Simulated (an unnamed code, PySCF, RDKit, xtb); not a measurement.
# Which structure has the formula CH6AlCuN+?, part 2 of 3

Task: start from the formula CH6AlCuN+ (charge +1), draw up candidate structures, narrow them down in stages, and characterise the one that lies lowest at 298.15 K.

xtb, the unnamed code and PySCF; isolated molecules.

## (9) c082a is a saddle point: moving off it

The lowest mode of c082a is imaginary, 25i cm⁻¹. The structure is pushed 0.25 Å along it and relaxed again.

Contents of input.yaml:

```yaml
crystal:
  periodic: [false, false, false]
  atoms:
    - {symbol: C, position_ang: [0.823254, 1.360663, -1.616522]}
    - {symbol: Al, position_ang: [0.906690, 2.022840, 0.169213]}
    - {symbol: Cu, position_ang: [1.330327, 3.094766, 2.235331]}
    - {symbol: "N", position_ang: [-0.384995, 2.339357, 1.497823]}
    - {symbol: H, position_ang: [-0.102798, 1.697546, -2.152074]}
    - {symbol: H, position_ang: [1.714353, 1.661553, -2.228927]}
    - {symbol: H, position_ang: [0.798854, 0.239020, -1.588440]}
    - {symbol: H, position_ang: [2.322415, 2.595644, 0.963086]}
    - {symbol: H, position_ang: [-0.778597, 1.539708, 2.026229]}
    - {symbol: H, position_ang: [-1.192807, 2.945288, 1.297657]}
basis:
  gaussian:
    orbitals: def2-SVP
total_charge: 1
hamiltonian:
  xc: {name: r2SCAN}
  dispersion: d4
scf:
  lower_state_search: "off"
relax:
  f_tol: 0.003
```

Started as:

```console
$ dft run input.yaml --threads 2 --pin off --max-ram 4350MiB --events-out events.jsonl --progress --plain --runs-dir runs
```

The program printed, shortened:

```text
Warning: RAYON_NUM_THREADS=2 ignored (pool sized by the plan → 2); use --threads N
[...]
Functional definition: r2SCAN
  name "r2SCAN"
[...]
1255 factors; their error is unknown
[...]
mean field -53844.33255345 eV, -1978.7427243399 hartree, gradient 7.2e-6 eV, S^2 0.000000; 0 other end points of the search recorded, 0 dependent functions left out
[...]
reference -53844.33258561 eV, -1978.7427255218 hartree; 30, 30 occupied and 77, 77 virtual orbitals, 1255 factors
[...]
Atom 6 at     1.140743     0.289581    -1.666934 Å, force    -0.000717     0.002939    -0.000303 eV/Å
Atom 7 at     2.322145     2.399666     1.012926 Å, force    -0.000049    -0.000656    -0.000321 eV/Å
Atom 8 at    -0.857118     1.660954     2.013520 Å, force     0.000599     0.000912    -0.000719 eV/Å
Atom 9 at    -1.147503     3.079337     1.267165 Å, force     0.000979    -0.000995     0.000458 eV/Å
Dipole moment:    -0.238573    -0.003647     0.125470 e Å
Checks for a lower state left out: stability, starts, cluster_reference, orbital_swaps, neighbouring_geometries, increment
```

It took 1.7 min on 2 threads of Intel Xeon Platinum 8259CL at 2.50GHz (Skylake/Cascade Lake), shared host.

The energy changes by -0.02 kcal/mol.

## (10) Thermal terms of the finalists

At 298.15 K and 1 atm, ideal gas, rigid rotor and harmonic oscillator:

```
label                       SMILES     spin  point group  lowest mode (cm⁻¹)  zero-point (kcal/mol)  G − E (kcal/mol)
c339a         [CH3][Al][Cu][NH3] ‡  singlet          C3v                  14                   46.4              25.2
c784a        [CH3][Al]([NH3+])[Cu]  singlet           C1                  16                   46.9              25.1
c082a  [CH3][Al]12[H][Cu]1[NH2]2 ‡  singlet           C1                  28                   43.2              21.6
```

Chiral structures get −RT ln 2 for their mirror image.

‡ marks the bonded skeleton alone, with all bonds drawn single: no Lewis structure was assigned that passes a check against the bond lengths.

## (11) Energies at the top level

Each finalist gets a single point at CCSD(T)/def2-SVP + MP2/def2-TZVPP - MP2/def2-SVP.

c339a, CCSD(T)/def2-SVP:

Contents of input.yaml:

```yaml
crystal:
  periodic: [false, false, false]
  atoms:
    - {symbol: C, position_ang: [-0.441188, -3.041309, 0.197516]}
    - {symbol: Al, position_ang: [-0.579706, -1.154559, -0.148332]}
    - {symbol: Cu, position_ang: [-0.743604, 1.076059, -0.557582]}
    - {symbol: "N", position_ang: [-0.886771, 3.019811, -0.914627]}
    - {symbol: H, position_ang: [0.575065, -3.322540, 0.526896]}
    - {symbol: H, position_ang: [-0.669130, -3.638722, -0.703365]}
    - {symbol: H, position_ang: [-1.141457, -3.363931, 0.988632]}
    - {symbol: H, position_ang: [-1.572131, 3.489341, -0.313327]}
    - {symbol: H, position_ang: [-1.171856, 3.231502, -1.876777]}
    - {symbol: H, position_ang: [-0.003573, 3.520935, -0.771108]}
basis:
  gaussian: {orbitals: def2-SVP}
total_charge: 1
correlation: {method: ccsd_t, frozen_orbitals: {Cu: 5, "N": 1, H: 0, C: 1, Al: 5}}
```

Started as:

```console
$ dft run input.yaml --threads 2 --pin off --max-ram 4350MiB --events-out events.jsonl --progress --plain --runs-dir runs
```

The program printed, shortened:

```text
Warning: RAYON_NUM_THREADS=2 ignored (pool sized by the plan → 2); use --threads N
Functional definition: HF
  name "HF"
[...]
1109 factors; integrals over basis functions are off by at most 1.0e-3 eV
[...]
mean field -53773.19368668 eV, -1976.1284192058 hartree, gradient 2.6e-6 eV, S^2 0.000000; 0 other end points of the search recorded, 0 dependent functions left out
12 core orbitals not correlated, not the lowest: weight in the atoms' cores, before any rotation towards them, 1.000 or more for the frozen orbitals, at most 0.000 for the correlated occupied ones
reference -53773.19368668 eV, -1976.1284192058 hartree; 18, 18 occupied and 77, 77 virtual orbitals, 1109 factors
second order -21.27917703 eV of doubles, -0.00000000 eV of singles
cycle   1  -19.83325397 eV  change     1.4e0 eV  update   2.1e-1
[...]
cycle  13  -21.08311669 eV  change   -3.8e-5 eV  update   3.9e-5
perturbative correction -0.78979677 eV, -0.0290244961 hartree
Total energy: -53795.06660015 eV, -1976.9322339496 hartree
```

Run time: 12 s. Hardware: 2 threads of Intel Xeon Platinum 8259CL at 2.50GHz (Skylake/Cascade Lake), shared host.

## (12) c339a at MP2/def2-TZVPP

Contents of input.yaml:

```yaml
crystal:
  periodic: [false, false, false]
  atoms:
    - symbol: C
      position_ang: [-0.441188, -3.041309, 0.197516]
    - symbol: Al
      position_ang: [-0.579706, -1.154559, -0.148332]
    - symbol: Cu
      position_ang: [-0.743604, 1.076059, -0.557582]
    - symbol: "N"
      position_ang: [-0.886771, 3.019811, -0.914627]
    - symbol: H
      position_ang: [0.575065, -3.322540, 0.526896]
    - symbol: H
      position_ang: [-0.669130, -3.638722, -0.703365]
    - symbol: H
      position_ang: [-1.141457, -3.363931, 0.988632]
    - symbol: H
      position_ang: [-1.572131, 3.489341, -0.313327]
    - symbol: H
      position_ang: [-1.171856, 3.231502, -1.876777]
    - symbol: H
      position_ang: [-0.003573, 3.520935, -0.771108]
basis:
  gaussian:
    orbitals: def2-TZVPP
total_charge: 1
magnetization:
  spin_polarized: false
correlation:
  method: mp2
  frozen_orbitals: {Cu: 5, "N": 1, H: 0, C: 1, Al: 5}
```

Started as:

```console
$ dft run input.yaml --threads 2 --pin off --max-ram 4350MiB --events-out events.jsonl --progress --plain --runs-dir runs
```

The program printed, shortened:

```text
Warning: RAYON_NUM_THREADS=2 ignored (pool sized by the plan → 2); use --threads N
[... 2 set-up lines as earlier in the session ...]
[...]
1540 factors; integrals over basis functions are off by at most 1.0e-3 eV
[...]
mean field -53784.65863533 eV, -1976.5497482974 hartree, gradient 5.3e-6 eV, S^2 0.000000; 0 other end points of the search recorded, 0 dependent functions left out
12 core orbitals not correlated, not the lowest: weight in the atoms' cores, before any rotation towards them, 1.000 or more for the frozen orbitals, at most 0.000 for the correlated occupied ones
reference -53784.65863533 eV, -1976.5497482974 hartree; 18, 18 occupied and 222, 222 virtual orbitals, 1540 factors
second order -36.56537407 eV of doubles, -0.00000000 eV of singles
Total energy: -53821.22400940 eV, -1977.8935010095 hartree
```

It took 7.5 s on 2 threads of Intel Xeon Platinum 8259CL at 2.50GHz (Skylake/Cascade Lake), shared host; peak memory 0.59 GiB.

## (13) c784a at CCSD(T)/def2-SVP

Contents of input.yaml:

```yaml
crystal:
  periodic: [false, false, false]
  atoms:
    - symbol: C
      position_ang: [-1.870628, -0.881617, 1.269720]
    - symbol: Al
      position_ang: [0.017978, -0.488681, 1.430474]
    - symbol: Cu
      position_ang: [1.901383, -1.159650, 2.461267]
    - symbol: N
      position_ang: [0.248403, 1.125122, 0.172401]
    - symbol: H
      position_ang: [-2.498356, -0.021676, 1.567680]
    - symbol: H
      position_ang: [-2.151302, -1.134404, 0.230593]
    - symbol: H
      position_ang: [-2.171310, -1.733513, 1.900145]
    - symbol: H
      position_ang: [0.563435, 1.969040, 0.666892]
    - symbol: H
      position_ang: [-0.617501, 1.384699, -0.315910]
    - symbol: H
      position_ang: [0.955632, 0.967048, -0.555827]
basis:
  gaussian:
    orbitals: def2-SVP
total_charge: 1
correlation:
  method: ccsd_t
  frozen_orbitals: {Cu: 5, "N": 1, H: 0, C: 1, Al: 5}
```

Started as:

```console
$ dft run input.yaml --threads 2 --pin off --max-ram 4350MiB --events-out events.jsonl --progress --plain --runs-dir runs
```

The program printed, shortened:

```text
Warning: RAYON_NUM_THREADS=2 ignored (pool sized by the plan → 2); use --threads N
[... 2 set-up lines as earlier in the session ...]
[...]
1108 factors; integrals over basis functions are off by at most 9.4e-4 eV
[...]
mean field -53773.15979808 eV, -1976.1271738228 hartree, gradient 9.5e-7 eV, S^2 0.000000; 0 other end points of the search recorded, 0 dependent functions left out
12 core orbitals not correlated, not the lowest: weight in the atoms' cores, before any rotation towards them, 1.000 or more for the frozen orbitals, at most 0.000 for the correlated occupied ones
reference -53773.15979808 eV, -1976.1271738228 hartree; 18, 18 occupied and 77, 77 virtual orbitals, 1108 factors
second order -20.92250728 eV of doubles, -0.00000000 eV of singles
cycle   1  -19.72862817 eV  change     1.2e0 eV  update   1.8e-1
[...]
cycle  14  -20.81115912 eV  change   -2.3e-6 eV  update   3.1e-5
perturbative correction -0.78043648 eV, -0.0286805118 hartree
Total energy: -53794.75139369 eV, -1976.9206503259 hartree
```

Run time: 15 s. Hardware: 2 threads of Intel Xeon Platinum 8259CL at 2.50GHz (Skylake/Cascade Lake), shared host.

## (14) The ranking

Energies in kcal/mol from c339a; G adds the thermal terms to the CCSD(T)/def2-SVP + MP2/def2-TZVPP - MP2/def2-SVP energy.

```
label                       SMILES     spin  r2SCAN-D4/def2-SVP, relaxed  HF/def2-SVP  MP2/def2-SVP  CCSD(T)/def2-SVP + MP2/def2-TZVPP - MP2/def2-SVP    G  share at equilibrium     T1
c339a         [CH3][Al][Cu][NH3] ‡  singlet                          0.0          0.0           0.0                                               0.0  0.0               100.0 %  0.022
c784a        [CH3][Al]([NH3+])[Cu]  singlet                          6.6          0.8           9.0                                               5.3  5.2               < 0.1 %  0.020
c082a  [CH3][Al]12[H][Cu]1[NH2]2 ‡  singlet                         11.2          5.2          10.7                                              13.3  9.8               < 0.1 %  0.019
```

‡ marks the bonded skeleton alone, with all bonds drawn single: no Lewis structure was assigned that passes a check against the bond lengths.

Lowest found: c339a, `[CH3][Al][Cu][NH3]` ‡, a singlet of point group C3v. Bond lengths: C1–Al2 1.923 Å, Al2–Cu3 2.274 Å, Cu3–N4 1.981 Å, C1–H5 1.105 Å, C1–H6 1.105 Å, C1–H7 1.105 Å, N4–H8 1.026 Å, N4–H9 1.026 Å, N4–H10 1.026 Å. Some angles: C1–Al2–Cu3 180.0°, Al2–Cu3–N4 180.0°, Al2–C1–H5 111.7°, Al2–C1–H6 111.7°, Al2–C1–H7 111.7°, Cu3–N4–H8 113.1°, Cu3–N4–H9 113.1°, Cu3–N4–H10 113.1°, H5–C1–H6 107.2°, H5–C1–H7 107.2°.

```xyz
10

C    -0.4412   -3.0413    0.1975
Al   -0.5797   -1.1546   -0.1483
Cu   -0.7436    1.0761   -0.5576
N    -0.8868    3.0198   -0.9146
H     0.5751   -3.3225    0.5269
H    -0.6691   -3.6387   -0.7034
H    -1.1415   -3.3639    0.9886
H    -1.5721    3.4893   -0.3133
H    -1.1719    3.2315   -1.8768
H    -0.0036    3.5209   -0.7711
```

‡ marks the bonded skeleton alone, with all bonds drawn single: no Lewis structure was assigned that passes a check against the bond lengths.

## (15) Density, orbitals and dipole (PBE0/def2-TZVPD)

Contents of input.yaml:

```yaml
crystal:
  periodic: [false, false, false]
  atoms:
    - {symbol: C, position_ang: [-0.441188, -3.041309, 0.197516]}
    - {symbol: Al, position_ang: [-0.579706, -1.154559, -0.148332]}
    - {symbol: Cu, position_ang: [-0.743604, 1.076059, -0.557582]}
    - {symbol: N, position_ang: [-0.886771, 3.019811, -0.914627]}
    - {symbol: H, position_ang: [0.575065, -3.322540, 0.526896]}
    - {symbol: H, position_ang: [-0.669130, -3.638722, -0.703365]}
    - {symbol: H, position_ang: [-1.141457, -3.363931, 0.988632]}
    - {symbol: H, position_ang: [-1.572131, 3.489341, -0.313327]}
    - {symbol: H, position_ang: [-1.171856, 3.231502, -1.876777]}
    - {symbol: H, position_ang: [-0.003573, 3.520935, -0.771108]}
basis:
  gaussian:
    orbitals: def2-TZVPD
total_charge: 1
hamiltonian:
  xc: {name: PBE0}
output: {forces: true, orbitals: {seedname: orbitals}}
```

Started as:

```console
$ dft run input.yaml --threads 2 --pin off --max-ram 4350MiB --events-out events.jsonl --progress --plain --runs-dir runs
```

The program printed, shortened:

```text
Warning: RAYON_NUM_THREADS=2 ignored (pool sized by the plan → 2); use --threads N
Functional definition: PBE0
  name "PBE0"
[...]
1501 factors; their error is unknown
[...]
mean field -53846.53110808 eV, -1978.8235197324 hartree, gradient 1.6e-5 eV, S^2 0.000000; 0 other end points of the search recorded, 0 dependent functions left out
[...]
reference -53846.53115146 eV, -1978.8235213265 hartree; 30, 30 occupied and 189, 189 virtual orbitals, 1501 factors
[...]
Atom 5 at    -0.669130    -3.638722    -0.703365 Å, force     0.055588     0.189516     0.223406 eV/Å
Atom 6 at    -1.141457    -3.363931     0.988632 Å, force     0.175187     0.119864    -0.208146 eV/Å
Atom 7 at    -1.572131     3.489341    -0.313327 Å, force     0.207392    -0.189631    -0.169700 eV/Å
Atom 8 at    -1.171856     3.231502    -1.876777 Å, force     0.089029    -0.112967     0.296862 eV/Å
Atom 9 at    -0.003573     3.520935    -0.771108 Å, force    -0.259293    -0.199390    -0.033763 eV/Å
Dipole moment:    -0.032757     0.444098    -0.081625 e Å
```

It took 8.1 s on 2 threads of Intel Xeon Platinum 8259CL at 2.50GHz (Skylake/Cascade Lake), shared host; peak memory 0.64 GiB.

## (16) Frequencies after a tight-binding relaxation (GFN2-xTB)

Contents of start.xyz:

```xyz
10
c339a
C     -0.441188    -3.041309     0.197516
Al    -0.579706    -1.154559    -0.148332
Cu    -0.743604     1.076059    -0.557582
N     -0.886771     3.019811    -0.914627
H      0.575065    -3.322540     0.526896
H     -0.669130    -3.638722    -0.703365
H     -1.141457    -3.363931     0.988632
H     -1.572131     3.489341    -0.313327
H     -1.171856     3.231502    -1.876777
H     -0.003573     3.520935    -0.771108
```

Started as:

```console
$ xtb start.xyz --gfn 2 --ohess tight --chrg 1
```

The program printed, shortened:

```text
[...]
         ::                     SUMMARY                     ::
         :::::::::::::::::::::::::::::::::::::::::::::::::::::
         :: total energy             -12.690012238690 Eh    ::
         :: gradient norm              0.000022125814 Eh/a0 ::
         :: HOMO-LUMO gap              3.256626766327 eV    ::
         ::.................................................::
         :: SCC energy               -12.806542717986 Eh    ::
         :: -> isotropic ES            0.099710923222 Eh    ::
         :: -> anisotropic ES         -0.020140817042 Eh    ::
         :: -> anisotropic XC         -0.042659659585 Eh    ::
         :: -> dispersion             -0.003472945532 Eh    ::
         :: repulsion energy           0.116530479295 Eh    ::
         :: add. restraining           0.000000000000 Eh    ::
         :: total charge               1.000000000000 e     ::
         :::::::::::::::::::::::::::::::::::::::::::::::::::::
[...]
          | TOTAL ENERGY              -12.690012238704 Eh   |
          | TOTAL ENTHALPY            -12.610361153879 Eh   |
          | TOTAL FREE ENERGY         -12.652072499244 Eh   |
          | GRADIENT NORM               0.000022120017 Eh/α |
[...]
```

## (17) Electronic excitations (TD-PBE0/def2-SVPD)

An in-house driver calls PySCF's response routines at TD-PBE0/def2-SVPD; it has no typed input.

The program printed:

```text
coarse grid: 38928 points
cycle   1  E = -1977.7950151852  dE =  4.141e-01  |g| = 2.140e+00  |ddm| = 4.891e+00
cycle   2  E = -1976.9230431860  dE =  8.720e-01  |g| = 2.705e+00  |ddm| = 1.996e+01
cycle   3  E = -1978.3847323941  dE = -1.462e+00  |g| = 3.476e-01  |ddm| = 1.831e+01
cycle   4  E = -1978.4012123211  dE = -1.648e-02  |g| = 1.102e-01  |ddm| = 6.138e-01
cycle   5  E = -1978.4033899481  dE = -2.178e-03  |g| = 2.945e-02  |ddm| = 1.496e-01
cycle   6  E = -1978.4036037585  dE = -2.138e-04  |g| = 7.139e-03  |ddm| = 6.540e-02
cycle   7  E = -1978.4036105316  dE = -6.773e-06  |g| = 3.242e-03  |ddm| = 1.776e-02
cycle   8  E = -1978.4036120944  dE = -1.563e-06  |g| = 1.659e-03  |ddm| = 6.247e-03
final grid: 79360 points
cycle   9  E = -1978.4036077629  dE =  2.323e-06  |g| = 4.393e-03  |ddm| = 1.043e-02
cycle  10  E = -1978.4035904046  dE =  1.736e-05  |g| = 1.192e-02  |ddm| = 2.795e-02
cycle  11  E = -1978.4036105138  dE = -2.011e-05  |g| = 1.772e-04  |ddm| = 2.047e-02
cycle  12  E = -1978.4036105209  dE = -7.030e-09  |g| = 1.536e-05  |ddm| = 2.263e-04
cycle  13  E = -1978.4036105209  dE = -5.866e-11  |g| = 4.470e-06  |ddm| = 5.485e-05
converged SCF energy = -1978.4036105209

Static polarisability (au): isotropic 70.579, principal 57.723 57.725 96.290

Singlet excitations
state   eV       nm        f      main configurations
  1   4.1094    301.7   0.05991   H->L+1 0.66, H->L 0.28
  2   4.1097    301.7   0.05990   H->L 0.66, H->L+1 0.28
  3   4.5415    273.0   0.00058   H-1->L 0.78, H-1->L+1 0.20
  4   4.5415    273.0   0.00058   H-1->L+1 0.78, H-1->L 0.20
  5   4.6833    264.7   0.00000   H-2->L 0.46, H-3->L+1 0.46
  6   4.6833    264.7   0.00000   H-3->L 0.46, H-2->L+1 0.46
  7   4.8332    256.5   0.00927   H-3->L 0.32, H-2->L+1 0.32, H-3->L+1 0.17
  8   4.8339    256.5   0.00927   H-3->L+1 0.32, H-2->L 0.32, H-2->L+1 0.17

Triplet excitations (Tamm-Dancoff, eV): 3.1669 3.1670 4.3246
```

The roots found:

```
excited state  energy (eV)  strength
            1        4.109    0.0599
            2        4.110    0.0599
            3        4.542    0.0006
            4        4.542    0.0006
            5        4.683    0.0000
            6        4.683    0.0000
            7        4.833    0.0093
            8        4.834    0.0093
```

## (18) NMR shieldings (GIAO PBE0/pcSseg-1)

An in-house driver calls PySCF's response routines at GIAO PBE0/pcSseg-1; it has no typed input.

The program printed:

```text
coarse grid: 38928 points
cycle   1  E = -1976.9679103080  dE =  1.381e+00  |g| = 4.253e+00  |ddm| = 3.035e+00
cycle   2  E = -1971.1401674177  dE =  5.828e+00  |g| = 8.434e+00  |ddm| = 6.389e+00
cycle   3  E = -1978.2513107863  dE = -7.111e+00  |g| = 1.795e+00  |ddm| = 5.551e+00
cycle   4  E = -1978.3708349304  dE = -1.195e-01  |g| = 8.047e-01  |ddm| = 1.369e+00
cycle   5  E = -1978.5783376234  dE = -2.075e-01  |g| = 9.480e-02  |ddm| = 8.778e-01
cycle   6  E = -1978.5791665347  dE = -8.289e-04  |g| = 7.339e-02  |ddm| = 1.185e-01
cycle   7  E = -1978.5799619716  dE = -7.954e-04  |g| = 7.992e-03  |ddm| = 5.686e-02
cycle   8  E = -1978.5799701224  dE = -8.151e-06  |g| = 6.209e-03  |ddm| = 8.308e-03
cycle   9  E = -1978.5799754628  dE = -5.340e-06  |g| = 1.092e-03  |ddm| = 4.455e-03
final grid: 79360 points
cycle  10  E = -1978.5799847953  dE =  7.038e-07  |g| = 3.289e-03  |ddm| = 1.933e-03
cycle  11  E = -1978.5799775923  dE =  7.203e-06  |g| = 1.012e-02  |ddm| = 4.663e-03
cycle  12  E = -1978.5799856686  dE = -8.076e-06  |g| = 1.800e-04  |ddm| = 3.500e-03
cycle  13  E = -1978.5799856755  dE = -6.978e-09  |g| = 3.176e-05  |ddm| = 1.383e-04
cycle  14  E = -1978.5799856757  dE = -1.933e-10  |g| = 5.502e-06  |ddm| = 2.927e-05
converged SCF energy = -1978.5799856757

GIAO shielding tensors (ppm)
atom      isotropic    diamagn.    paramagn.     s11        s22        s33       span
  0 C      167.152     254.445     -87.293    146.935    146.949    207.572     60.637
  1 Al     132.981     797.531    -664.550   -194.802   -194.783    788.527    983.329
  2 Cu    1571.396    2403.203    -831.807   1153.913   1153.950   2406.324   1252.410
  3 N      255.357     312.699     -57.341    240.141    262.963    262.968     22.826
  4 H       30.365      29.204       1.162     27.170     27.633     36.293      9.123
  5 H       30.367      27.721       2.646     27.173     27.636     36.291      9.118
  6 H       30.366      28.065       2.300     27.170     27.633     36.293      9.123
  7 H       29.251      25.995       3.256     21.629     24.602     41.523     19.893
  8 H       29.250      25.580       3.670     21.628     24.601     41.521     19.892
  9 H       29.251      27.218       2.033     21.629     24.600     41.523     19.893
```

Isotropic shieldings (absolute, not shifts):

```
atoms  shielding (ppm)
   C1            167.2
  Al2            133.0
  Cu3           1571.4
   N4            255.4
   H5            30.37
   H6            30.37
   H7            30.37
   H8            29.25
   H9            29.25
  H10            29.25
```

(Part 2 of 3 ends here.)
